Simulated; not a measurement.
# NaCa3: the cost of one run

Program: an electronic-structure code. Level of theory: DFT PBE, scalar-relativistic, plane waves, PAW. These are calculated values, not measurements.

## 1. The system as given

Symmetry: I4/mmm, No. 139, tetragonal system. Conventional cell: a = 5.426 Å, b = 5.426 Å, c = 11.473 Å, α = 90.00°, β = 90.00°, γ = 90.00°. Na (site symmetry 4/mmm) has 12 Ca at 3.84 to 3.95 Å as nearest neighbours. Around Ca (site symmetry -4m2) lie 8 Ca at 3.84 to 3.95 Å and 4 Na at 3.95 Å. Ca (site symmetry 4/mmm) has 4 Na at 3.84 Å and 8 Ca at 3.95 Å as nearest neighbours.

As a file:

```xyz
4
Lattice="-2.7131 2.7131 5.7366 2.7131 -2.7131 5.7366 2.7131 2.7131 -5.7366" Properties=species:S:1:pos:R:3 pbc="T T T"
Na    0.0000    0.0000    0.0000
Ca    0.0000    2.7131    2.8683
Ca    2.7131    0.0000    2.8683
Ca    0.0000    0.0000    5.7366
```

The structure comes from the Materials Project (structure only).

## 2. Random moves and strain, cell strained

Against the listed cell: strain xx, yy, zz, yz, xz, xy = +3.4, +2.7, +1.7, +0.1, +1.0, -0.9 %; atoms moved by 0.25 Å root mean square, at most 0.40 Å.

The input, input.yaml:

```yaml
crystal:
  lattice:
    - [-2.7722792126, 2.8162217441, 5.8073336119]
    - [2.8870119064, -2.8049779401, 5.8562773072]
    - [2.725071879, 2.7577706065, -5.8020160042]
  atoms:
    - { symbol: Na, position: [-0.0030968334, 0.0012801348, -0.059167396] }
    - { symbol: Ca, position: [0.7665637702, 0.2606239939, 0.5253016408] }
    - { symbol: Ca, position: [0.2528392931, 0.7582943778, 0.5294353418] }
    - { symbol: Ca, position: [0.4836937701, 0.4798033364, 0.0044322563] }
basis:
  ecutwfc: 420
kpoints:
  mp_grid: { grid: [8, 8, 10] }
hamiltonian:
  xc: pbe
scf:
  occupations: { method: gaussian, width: 0.1 }
output:
  forces: true
  stress: true
  eigenvalues: true
  populations: true
```

Command:

```bash
> dft run input.yaml --threads 1 --pin off --max-ram 1331MiB --backend cpu --events-out ev --progress --plain --runs-dir out
```

What time and memory should one allow on 1 thread of an x86-64 CPU, shared host?

About 3.7 min, with a peak of 1.2 GiB.
